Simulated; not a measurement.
# C2 sheet, C4 sheet, C6 sheet and more: single point, part 2 of 2

The task, for C2 sheet, C4 sheet, C6 sheet and more: 12 runs in a chain (single point).

DFT PBE, scalar-relativistic, plane waves, PAW, and further levels as typed in the inputs. The steps go on from the part before.

## Step 8: Single point: r2SCAN

It takes the final geometry of step 2.

Contents of input.yaml:

```yaml
crystal:
  lattice:
    - [2.46, 0.0, 0.0]
    - [-1.23, 2.1304224933, 0.0]
    - [0.0, 0.0, 16.0]
  atoms:
    - { symbol: C, position: [0.0, 0.0, 0.5] }
    - { symbol: C, position: [0.3333333333, 0.6666666667, 0.5] }
scf:
  occupations: { method: gaussian, width: 0.02 }
output:
  write_density: true
  write_potential: true
  elf: true
  volumetric_format: npy
kpoints:
  mp_grid: { grid: [36, 36, 1] }
efield:
  axis: 3
  dipole_correction: true
hamiltonian:
  xc: r2scan
```

Launch:

```console
$ dft run input.yaml --threads 4 --pin off --max-ram 11264MiB --backend cpu --events-out ev --progress --plain --runs-dir out
```

The program printed, shortened:

```text
Warning: RAYON_NUM_THREADS=4 ignored (pool sized by the plan → 4); use --threads N
[...]
Pseudopotentials: kind: paw
Pseudopotential: C, paw, valence charge 4, recommended cutoff 500 eV (meta_gga), C.paw
Functional definition: r2SCAN
[...]
Crystal: 2 atoms, lattice volume = 83.853 Å³
Basis set: ecut = 500 eV, 2177 PW (Γ), exchange–correlation on 72×72×480 points (64 copies of the dense FFT grid, shifted against one another)
Bands: 8, of which v1, the nominal top of the filled ones, is band 4 counted from 1 (3 counted from 0)
Symmetry: 12 space group operations
k-points: 127 of 1296
[...]
SCF iter   1: F=—  HF=-503.260973 eV  |F-HF|=—  |Δ(HF+E_count)|=         —  Δρ=3.87e-3  dr2=3.75e-3  dr2_τ=4.09e-1  ethr=1.77e-3  p=0.000 e·Å  D=1.16e-15 V/Å  ΔV_dip=-0.00 eV  dr2_dipole=2.21e-16  V_vac-E_F(+/−)=4.28/4.28 eV  ⟨swp⟩=6.0  Hψ=8229  notcnv=0
[...]
SCF iter   6: F=-503.302005 eV  HF=-503.302005 eV  |F-HF|=1.60e-10  |Δ(HF+E_count)|=   3.71e-9  Δρ=3.23e-7  dr2=6.08e-11  dr2_τ=4.10e-12  ethr=5.49e-11  p=0.000 e·Å  D=1.31e-6 V/Å  ΔV_dip=-0.00 eV  dr2_dipole=4.79e-12  V_vac-E_F(+/−)=4.27/4.27 eV  ⟨swp⟩=2.4  Hψ=4891  notcnv=0
[...]
WARN: The output density's exchange-correlation potential varies sharply where the density is thin. Do not read a vacuum level from v_tot or v_xc, or from such a field of the output density. On a cell that repeats whose density bears no net charge and no dipole along the vacuum's axis use [...]
SCF converged after 6 iterations
Free energy (F): -503.302005 eV
[...]
E sigma→0 (E₀):  -503.301988 eV
Entropy (-TS):   -0.000035 eV (-0.017 meV/atom)
Fermi energy:    -1.897749 eV
Dipole field:    D = -0.000003 V/Å  (p = -0.000001 e·Å, saw-weighted, corrected)
Work function:   Φ+ = 4.2718 eV   Φ− = 4.2718 eV
Levels:          The Fermi level and band energies are counted from a zero that moves with the ramp; work functions are not
[...]
--- Band table (eV; the first three rows and the last of 127) ---
  k-point 0: bands = ["-22.7330", "-10.0146", "-5.1621", "-5.1621", "1.7218", "2.5674", "2.8379", "4.5463"]
[...]
```

Run time: 7.4 s. Hardware: 4 threads of Arm Neoverse V1, shared host; peak memory 0.63 GiB.

Density in a lattice plane of the grid's cell (edges 2.46 and 2.46 Å, at 0.500 of the third edge), which holds C.

Ten even steps from ' ' (0.16 e/Å³) to '@' (2.09 e/Å³):
```
%%@@@@@@@@%%##****++++++++++++**####%%@@@@@@%%%%
%%@@@@@@@@@@%%####********####%%%%@@@@@@@@@@%%%%
@@@@@@@@@@@@@@@@%%%%####%%%%@@@@@@@@@@@@@@%%%%%%
%%%%@@@@@@@@@@@@%%%%%%%%@@@@@@@@@@%%%%%%########
####%%%%@@@@@@@@@@%%%%@@@@@@@@%%%%####**********
++**##%%@@@@@@%%%%%%%%@@@@@@%%##**++++========++
==++**##%%%%%%%%%%%%%%%%%%##**++====----------==
==++**##%%%%%%%%%%%%%%##**++==----::::::::::::--
--==**##%%%%@@@@%%%%##**++----::............::::
--==**##%%@@@@@@%%##**==--::......        ....::
--++**%%@@@@@@@@##**==--::....            ....::
==++##%%@@@@@@%%**++--::..                ....::
==**##@@@@@@%%##++==::....                ..::--
++##%%@@@@%%##**==--::..                ..::::==
##%%@@@@@@%%##++==::....              ....::==++
%%@@@@@@@@##**++--::....            ..::::--++**
@@@@@@@@%%##**==--::......      ....::--==++**##
%%@@@@%%%%##**==----::..........::::--==++**##%%
%%%%%%%%%%##**++==----::::::::::--==++**####%%%%
%%%%%%%%%%####**++====------====++**####%%%%%%%%
```
Columns run along the first of these edges and rows up along the second, over one cell in 24 and 20 even steps from the bottom left corner. Atoms in the plane (fractional): C at (0.00, 1.00), C at (0.33, 0.67).

ELF in the same plane.

Values, 12 rows by 12 columns:
```
0.13 0.55 0.88 0.90 0.79 0.61 0.62 0.80 0.90 0.88 0.56 0.14
0.57 0.88 0.93 0.85 0.60 0.40 0.60 0.86 0.93 0.87 0.59 0.34
0.81 0.90 0.85 0.57 0.20 0.19 0.57 0.86 0.90 0.79 0.59 0.58
0.79 0.79 0.60 0.20 0.04 0.18 0.56 0.79 0.77 0.63 0.53 0.63
0.65 0.61 0.40 0.19 0.18 0.35 0.56 0.62 0.52 0.39 0.38 0.53
0.55 0.62 0.60 0.57 0.56 0.56 0.50 0.37 0.23 0.17 0.22 0.39
0.65 0.80 0.86 0.86 0.79 0.62 0.37 0.17 0.08 0.07 0.16 0.39
0.79 0.90 0.93 0.90 0.77 0.52 0.23 0.08 0.04 0.07 0.23 0.53
0.81 0.88 0.87 0.79 0.63 0.39 0.17 0.07 0.07 0.16 0.38 0.63
0.57 0.56 0.59 0.59 0.53 0.38 0.22 0.16 0.23 0.38 0.51 0.58
0.13 0.14 0.34 0.58 0.63 0.53 0.39 0.39 0.53 0.63 0.58 0.33
0.01 0.13 0.57 0.81 0.79 0.65 0.55 0.65 0.79 0.81 0.57 0.13
```
Columns run along the first of these edges and rows up along the second, over one cell in 12 and 12 even steps from the bottom left corner. Atoms in the plane (fractional): C at (0.00, 1.00), C at (0.33, 0.67).

Both are smooth fields of the valence electrons: close to the nuclei they are not physical.

The highest ELF values outside the cores: 0.94 on the C–C line, 0.7 Å from C.

## Step 9: Single point: PBE

Contents of input.yaml:

```yaml
crystal:
  lattice:
    - [2.4, 0.0, 0.0]
    - [-1.2, 2.0784609691, 0.0]
    - [0.0, 0.0, 16.0]
  atoms:
    - { symbol: C, position: [0.0, 0.0, 0.5] }
    - { symbol: C, position: [0.3333333333, 0.6666666667, 0.5] }
scf:
  occupations: { method: gaussian, width: 0.02 }
output:
  forces: true
  stress: false
kpoints:
  mp_grid: { grid: [36, 36, 1] }
efield:
  axis: 3
  dipole_correction: true
hamiltonian:
  xc: pbe
```

Launch:

```console
$ dft run input.yaml --threads 4 --pin off --max-ram 11264MiB --backend cpu --events-out ev --progress --plain --runs-dir out
```

The program printed, shortened:

```text
Warning: RAYON_NUM_THREADS=4 ignored (pool sized by the plan → 4); use --threads N
[...]
[... 3 set-up lines as earlier in the session ...]
[...]
Crystal: 2 atoms, lattice volume = 79.813 Å³
Basis set: ecut = 420 eV, 1499 PW (Γ), exchange–correlation on 36×36×216 points (8 copies of the dense FFT grid, shifted against one another)
Bands: 8, of which v1, the nominal top of the filled ones, is band 4 counted from 1 (3 counted from 0)
[... 1 set-up line as earlier in the session ...]
k-points: 127 of 1296
[...]
SCF iter   1: F=—  HF=-501.777603 eV  |F-HF|=—  |Δ(HF+E_count)|=         —  Δρ=1.30e-3  dr2=1.37e-3  ethr=1.77e-3  p=0.000 e·Å  D=2.92e-14 V/Å  ΔV_dip=-0.00 eV  dr2_dipole=3.37e-11  V_vac-E_F(+/−)=4.01/4.01 eV  ⟨swp⟩=6.0  Hψ=8197  notcnv=0
[...]
SCF iter   6: F=-501.778960 eV  HF=-501.778960 eV  |F-HF|=7.74e-11  |Δ(HF+E_count)|=   4.28e-9  Δρ=2.47e-7  dr2=1.07e-10  ethr=5.66e-12  p=0.000 e·Å  D=2.26e-6 V/Å  ΔV_dip=-0.00 eV  dr2_dipole=1.44e-11  V_vac-E_F(+/−)=4.00/4.00 eV  ⟨swp⟩=1.5  Hψ=3133  notcnv=0
[...]
SCF converged after 6 iterations
Free energy (F): -501.778960 eV
[...]
E sigma→0 (E₀):  -501.778943 eV
Entropy (-TS):   -0.000035 eV (-0.017 meV/atom)
Fermi energy:    -1.561736 eV
Dipole field:    D = -0.000006 V/Å  (p = -0.000003 e·Å, saw-weighted, corrected)
Work function:   Φ+ = 4.0020 eV   Φ− = 4.0019 eV
Levels:          The Fermi level and band energies are counted from a zero that moves with the ramp; work functions are not
[...]
--- Forces (eV/Å), atoms counted from 1 ---
  atom   1  C      0.00000000    -0.00000000     0.00001630
  atom   2  C      0.00000000     0.00000000     0.00001630
[...]
```

Run time: 1.8 s. Hardware: 4 threads of Arm Neoverse V1, shared host; peak memory 0.42 GiB.

## Step 10: Single point

Edit input.yaml of step 9 so:

```diff
@@ -2,4 +2,4 @@
   lattice:
-    - [2.4, 0.0, 0.0]
-    - [-1.2, 2.0784609691, 0.0]
+    - [2.52, 0.0, 0.0]
+    - [-1.26, 2.1823840175, 0.0]
     - [0.0, 0.0, 16.0]
```

Launch:

```console
$ dft run input.yaml --threads 4 --pin off --max-ram 11264MiB --backend cpu --events-out ev --progress --plain --runs-dir out
```

The program printed, shortened:

```text
Warning: RAYON_NUM_THREADS=4 ignored (pool sized by the plan → 4); use --threads N
[...]
[... 3 set-up lines as earlier in the session ...]
[...]
Crystal: 2 atoms, lattice volume = 87.994 Å³
Basis set: ecut = 420 eV, 1751 PW (Γ), exchange–correlation on 36×36×216 points (8 copies of the dense FFT grid, shifted against one another)
Bands: 8, of which v1, the nominal top of the filled ones, is band 4 counted from 1 (3 counted from 0)
[... 1 set-up line as earlier in the session ...]
k-points: 127 of 1296
[...]
SCF iter   1: F=—  HF=-501.825091 eV  |F-HF|=—  |Δ(HF+E_count)|=         —  Δρ=2.19e-3  dr2=3.46e-3  ethr=1.77e-3  p=0.000 e·Å  D=2.64e-14 V/Å  ΔV_dip=-0.00 eV  dr2_dipole=4.84e-11  V_vac-E_F(+/−)=4.55/4.55 eV  ⟨swp⟩=5.9  Hψ=8255  notcnv=0
[...]
SCF iter   6: F=-501.824422 eV  HF=-501.824422 eV  |F-HF|=1.98e-9  |Δ(HF+E_count)|=   6.56e-9  Δρ=3.22e-7  dr2=1.75e-10  ethr=1.18e-11  p=-0.000 e·Å  D=-2.74e-6 V/Å  ΔV_dip=0.00 eV  dr2_dipole=2.24e-11  V_vac-E_F(+/−)=4.43/4.43 eV  ⟨swp⟩=1.8  Hψ=3127  notcnv=0
[...]
SCF converged after 6 iterations
Free energy (F): -501.824422 eV
[...]
E sigma→0 (E₀):  -501.824405 eV
Entropy (-TS):   -0.000035 eV (-0.017 meV/atom)
Fermi energy:    -2.128914 eV
Dipole field:    D = 0.000007 V/Å  (p = 0.000003 e·Å, saw-weighted, corrected)
Work function:   Φ+ = 4.4259 eV   Φ− = 4.4260 eV
Levels:          The Fermi level and band energies are counted from a zero that moves with the ramp; work functions are not
[...]
--- Forces (eV/Å), atoms counted from 1 ---
  atom   1  C      0.00000000    -0.00000000    -0.00001605
  atom   2  C     -0.00000000     0.00000000    -0.00001605
[...]
```

Run time: 1.9 s. Hardware: 4 threads of Arm Neoverse V1, shared host; peak memory 0.43 GiB.

## Step 11: Single point

Edit input.yaml of step 10 so:

```diff
@@ -2,4 +2,4 @@
   lattice:
-    - [2.52, 0.0, 0.0]
-    - [-1.26, 2.1823840175, 0.0]
+    - [2.59, 0.0, 0.0]
+    - [-1.295, 2.2430057958, 0.0]
     - [0.0, 0.0, 16.0]
@@ -13,2 +13,6 @@
   stress: false
+  write_density: true
+  write_potential: true
+  elf: true
+  volumetric_format: npy
 kpoints:
```

Launch:

```console
$ dft run input.yaml --threads 4 --pin off --max-ram 11264MiB --backend cpu --events-out ev --progress --plain --runs-dir out
```

The program printed:

```text
[... 29 lines left out ...]
SCF 1 converged in 6 iterations: F = -501.583705 eV  dr2 = 1.55e-10
WARN: The output density's exchange-correlation potential varies sharply where the density is thin. Do not read a vacuum level from v_tot or v_xc, or from such a field of the output density. On a cell that repeats whose density bears no net charge and no dipole along the vacuum's axis use v_es (v_loc + v_h of the components); under efield.dipole_correction with no amplitude use v_es + v_field, which holds any external_charges[].barrier, or the levels of the report's work_function block, which leave it out; under a non-zero efield.amplitude the vacuum is tilted and has no level; on a cell that repeats and bears such a dipole with no correction it is tilted too, and efield.dipole_correction with no amplitude gives each side of its ramp a level where efield: is served; in a cell that repeats whose density bears a net charge (total_charge, or a fill off its count) it is curved and has none; of a slab under crystal.periodic whose density bears no net charge use v_es, which has a level on each side, short of where the two are joined; of another it falls or rises all the way out and has none; of a slab beside external_charges read slab_vacuum_level instead, which it has where they leave it neutral. The grid or the basis barely resolves most such structure, and the values can differ between equally converged runs; as a rule a tighter scf.convergence.dr2_threshold does not remove it. Where the density itself ripples (under the LDA too) a higher basis.ecutwfc lessens it. The files hold the spikes' plane waves up to the density's cutoff. Files: v_tot_of_output_density and the like, and their columns of v_z.tsv (output.write_potential); v_xc_of_output_density and the like, and their columns of v_comp_z.tsv (output.write_potential_components). Measured: with its Gaussian average of σ = 0.25 Å subtracted twice, the exchange-correlation potential is over 0.1 eV at 16 of the grid points where the equally averaged density (valence and model cores) is under 1e-3 e/Å³, and 0.112 eV at the most among them, at an averaged density of 3.6e-7 e/Å³. See output.write_potential in the manual, Limitations
SCF converged after 6 iterations
Free energy (F): -501.583705 eV
Harris-Foulkes:  -501.583705 eV  (|F-HF|=1.20e-9)
Internal energy: -501.583670 eV  (E = F + TS)
E sigma→0 (E₀):  -501.583688 eV
Entropy (-TS):   -0.000035 eV (-0.017 meV/atom)
Fermi energy:    -2.421410 eV
Dipole field:    D = 0.000006 V/Å  (p = 0.000003 e·Å, saw-weighted, corrected)
Work function:   Φ+ = 4.6400 eV   Φ− = 4.6401 eV
Levels:          The Fermi level and band energies are counted from a zero that moves with the ramp; work functions are not
--- Per-component energies (eV) ---
  E_band       = -88.191893
  E_kinetic    = 173.432599
  E_local      = -2320.419737  (includes V_loc(G=0)·N_el)
  E_nonlocal   = 52.709999
  E_hartree    = 1067.263338
  E_xc         = -93.666535
  E_vxc        = -115.804505  (∫ρ·V_xc dr)
  E_paw        = -197.893660  (= ΣΔE_a)
  E_vpaw       = -12.636990  (= ΣTr[D̂ρ^β])
  E_aug_tail   = 0.000014  (compensation charges beyond the density's cutoff)
  E_efield     = 0.000000  (sawtooth field / dipole correction)
  E_vefield    = 0.000000  (∫n·V_field dr)
  E_ewald      = 816.990311
  E_smearing   = -0.000035  (= −TS)
  E_closure    = 0.000000  (closes the sum)
  Σ components = -501.583705   (vs F -501.583705, Δ=0.00e0)
--- Forces (eV/Å), atoms counted from 1 ---
  atom   1  C     -0.00000000    -0.00000000    -0.00001174
  atom   2  C      0.00000000     0.00000000    -0.00001174
  max |Σ_I F_I| component: 2.35e-5 eV/Å
--- Band table (eV; the first three rows and the last of 127) ---
  k-point 0: bands = ["-20.7929", "-9.0988", "-5.4965", "-5.4965", "1.2550", "2.0876", "2.5799", "4.1701"]
  k-point 1: bands = ["-20.7762", "-9.0794", "-5.5692", "-5.5306", "1.2775", "2.1101", "2.6028", "4.1926"]
  k-point 2: bands = ["-20.7262", "-9.0215", "-5.7818", "-5.6300", "1.3450", "2.1779", "2.6716", "4.2600"]
  k-point 126: bands = ["-14.5857", "-14.5857", "-11.9523", "-2.4214", "-2.4214", "7.9873", "9.2519", "9.2519"]
```

Run time: 3.4 s. Hardware: 4 threads of Arm Neoverse V1, shared host; peak memory 0.47 GiB.

Density in a lattice plane of the grid's cell (edges 2.59 and 2.59 Å, at 0.500 of the third edge), which holds C.

Values in e/Å³, 12 rows by 12 columns:
```
1.80 1.94 1.77 1.50 1.31 1.20 1.20 1.30 1.49 1.75 1.93 1.80
1.70 1.77 1.76 1.75 1.69 1.62 1.68 1.73 1.72 1.74 1.69 1.60
1.31 1.50 1.75 1.90 1.82 1.81 1.88 1.73 1.48 1.31 1.20 1.19
0.97 1.31 1.69 1.82 1.75 1.77 1.66 1.31 0.98 0.80 0.73 0.79
0.78 1.20 1.62 1.81 1.77 1.56 1.19 0.80 0.55 0.43 0.43 0.53
0.72 1.20 1.68 1.88 1.66 1.19 0.74 0.44 0.29 0.24 0.28 0.42
0.78 1.30 1.73 1.73 1.31 0.80 0.44 0.24 0.16 0.16 0.23 0.42
0.97 1.49 1.72 1.48 0.98 0.55 0.29 0.16 0.13 0.16 0.28 0.53
1.31 1.75 1.74 1.31 0.80 0.43 0.24 0.16 0.16 0.24 0.43 0.79
1.70 1.93 1.69 1.20 0.73 0.43 0.28 0.23 0.28 0.43 0.73 1.19
1.80 1.80 1.60 1.19 0.79 0.53 0.42 0.42 0.53 0.79 1.19 1.59
1.70 1.80 1.70 1.31 0.97 0.78 0.72 0.78 0.97 1.31 1.70 1.80
```
Columns run along the first of these edges and rows up along the second, over one cell in 12 and 12 even steps from the bottom left corner. Atoms in the plane (fractional): C at (0.00, 1.00), C at (0.33, 0.67).

ELF in the same plane.

Ten even steps from '0' (0.00) to '9' (0.93):
```
024688998766667899986310
246899998665678999986422
579999987555689999986434
789999864334689999986556
899997632123689999876667
899875310013688998766667
888753100024678876655567
776542111135676655444456
666543333455555433223345
566666666665543221112234
667888888765432110011234
788999998764321000001245
889999998753210000011346
899999987642100000012457
899999876532100000123567
777777765432111111234567
555556665433211223455565
222345666544333345566543
001346777654445567776421
001467888765556788876410
```
Columns run along the first of these edges and rows up along the second, over one cell in 24 and 20 even steps from the bottom left corner. Atoms in the plane (fractional): C at (0.00, 1.00), C at (0.33, 0.67).

Both are smooth fields of the valence electrons: close to the nuclei they are not physical.

Maxima of ELF outside the ion cores: 0.94 on the C–C line, 0.7 Å from C.

## Step 12: Single point

Edit input.yaml of step 11 so:

```diff
@@ -2,4 +2,4 @@
   lattice:
-    - [2.59, 0.0, 0.0]
-    - [-1.295, 2.2430057958, 0.0]
+    - [2.667, 0.0, 0.0]
+    - [-1.3335, 2.3096897519, 0.0]
     - [0.0, 0.0, 16.0]
@@ -13,6 +13,2 @@
   stress: false
-  write_density: true
-  write_potential: true
-  elf: true
-  volumetric_format: npy
 kpoints:
```

Launch:

```console
$ dft run input.yaml --threads 4 --pin off --max-ram 11264MiB --backend cpu --events-out ev --progress --plain --runs-dir out
```

The program printed, shortened:

```text
[...]
SCF converged after 6 iterations
Free energy (F): -501.150136 eV
[...]
E sigma→0 (E₀):  -501.150119 eV
Entropy (-TS):   -0.000035 eV (-0.017 meV/atom)
Fermi energy:    -2.714071 eV
Dipole field:    D = -0.000001 V/Å  (p = -0.000001 e·Å, saw-weighted, corrected)
Work function:   Φ+ = 4.8505 eV   Φ− = 4.8504 eV
Levels:          The Fermi level and band energies are counted from a zero that moves with the ramp; work functions are not
[...]
--- Forces (eV/Å), atoms counted from 1 ---
  atom   1  C      0.00000000    -0.00000000     0.00000234
  atom   2  C     -0.00000000     0.00000000     0.00000234
[...]
```

Wall time 2 s (4 threads of Arm Neoverse V1, shared host); peak memory 0.46 GiB.

## Step 13: Single point: HSE06, mesh 12×12×1

It takes the final geometry of step 2.

Contents of input.yaml:

```yaml
crystal:
  lattice:
    - [2.46, 0.0, 0.0]
    - [-1.23, 2.1304224933, 0.0]
    - [0.0, 0.0, 16.0]
  atoms:
    - { symbol: C, position: [0.0, 0.0, 0.5] }
    - { symbol: C, position: [0.3333333333, 0.6666666667, 0.5] }
scf:
  occupations: { method: gaussian, width: 0.05 }
output: {}
kpoints:
  mp_grid: { grid: [12, 12, 1] }
efield:
  axis: 3
  dipole_correction: true
hamiltonian:
  xc: hse06
```

Launch:

```console
$ dft run input.yaml --threads 4 --pin off --max-ram 11264MiB --backend cpu --events-out ev --progress --plain --runs-dir out
```

The program printed, shortened:

```text
Warning: RAYON_NUM_THREADS=4 ignored (pool sized by the plan → 4); use --threads N
[...]
[... 2 set-up lines as earlier in the session ...]
Functional definition: HSE06
[...]
Crystal: 2 atoms, lattice volume = 83.853 Å³
Basis set: ecut = 420 eV, 1583 PW (Γ)
Bands: 8, of which v1, the nominal top of the filled ones, is band 4 counted from 1 (3 counted from 0)
[... 1 set-up line as earlier in the session ...]
k-points: 19 of 144
[...]
SCF iter   1: F=—  HF=-501.876914 eV  |F-HF|=—  |Δ(HF+E_count)|=         —  Δρ=1.98e-3  dr2=2.81e-3  ethr=1.77e-3  p=0.000 e·Å  D=2.85e-14 V/Å  ΔV_dip=-0.00 eV  dr2_dipole=7.71e-13  V_vac-E_F(+/−)=4.32/4.32 eV  ⟨swp⟩=11.7  Hψ=991  notcnv=0
[...]
Frozen-core exchange: fock
[...]
SCF 2 stopped early in 5 iterations: F = -501.881272 eV  dr2 = 1.56e-6
hybrid outer 1: dexx = +1.780e-3 eV, tail = 1.15e-5 eV
[...]
Frozen-core exchange: fock
[...]
hybrid SCF converged: 2 outer / 8 inner (+7 warm-up), last move |dexx| = 2.81e-7 eV, tail = 3.58e-8 eV
Stability not checked: this state was not tested for a lower state beside it, because the functional holds exact exchange (a hybrid, or Hartree-Fock), whose exchange loop this test does not read (fock_operator; see scf.lower_state_search)
Free energy (F): -501.881347 eV
Frozen-core exchange: fock
[...]
E sigma→0 (E₀):  -501.880956 eV
Entropy (-TS):   -0.000784 eV (-0.392 meV/atom)
Fermi energy:    -1.927124 eV
Dipole field:    D = -0.000004 V/Å  (p = -0.000002 e·Å, saw-weighted, corrected)
Work function:   Φ+ = 4.3066 eV   Φ− = 4.3065 eV
Levels:          The Fermi level and band energies are counted from a zero that moves with the ramp; work functions are not
[...]
--- Band table (eV; the first three rows and the last of 19) ---
  k-point 0: bands = ["-24.0551", "-10.8441", "-5.9594", "-5.9594", "1.5462", "2.3573"]
[...]
  guard bands above this table: 2 of the run's 8 bands. The solve was not asked for them (output.publish_guard_bands: true or output.eigenvalues: true publishes all)
```

Wall time 9.7 s (4 threads of Arm Neoverse V1, shared host); peak memory 1.3 GiB.

## Step 14: Results

This closing draws on all 2 parts.

```
step     system   level   k mesh  energy above the lowest (eV)  gap on the mesh (eV)   time
   2   C2 sheet     PBE  36×36×1                         0.000                  0.00  3.9 s
   3   C4 sheet     PBE  36×36×1                           n/a                   n/a  3.9 s
   4   C6 sheet     PBE  36×36×1                           n/a                   n/a    6 s
   5   C8 sheet     PBE  36×36×1                           n/a                  0.02   16 s
   6  C12 sheet     PBE  36×36×1                           n/a                   n/a   13 s
   7   C2 sheet     LDA  36×36×1                           n/a                   n/a  1.8 s
   8   C2 sheet  r2SCAN  36×36×1                           n/a                  0.00  7.4 s
   9   C2 sheet     PBE  36×36×1                         0.105                   n/a  1.8 s
  10   C2 sheet     PBE  36×36×1                         0.060                   n/a  1.9 s
  11   C2 sheet     PBE  36×36×1                         0.301                  0.00  3.4 s
  12   C2 sheet     PBE  36×36×1                         0.734                   n/a    2 s
  13   C2 sheet   HSE06  12×12×1                           n/a                  0.00  9.7 s
```

Energies compare only among runs of one formula, size, charge, level and basis; each such set counts from its lowest member.

In words: The rows set the runs side by side; convergence of the settings was not tested in this session.
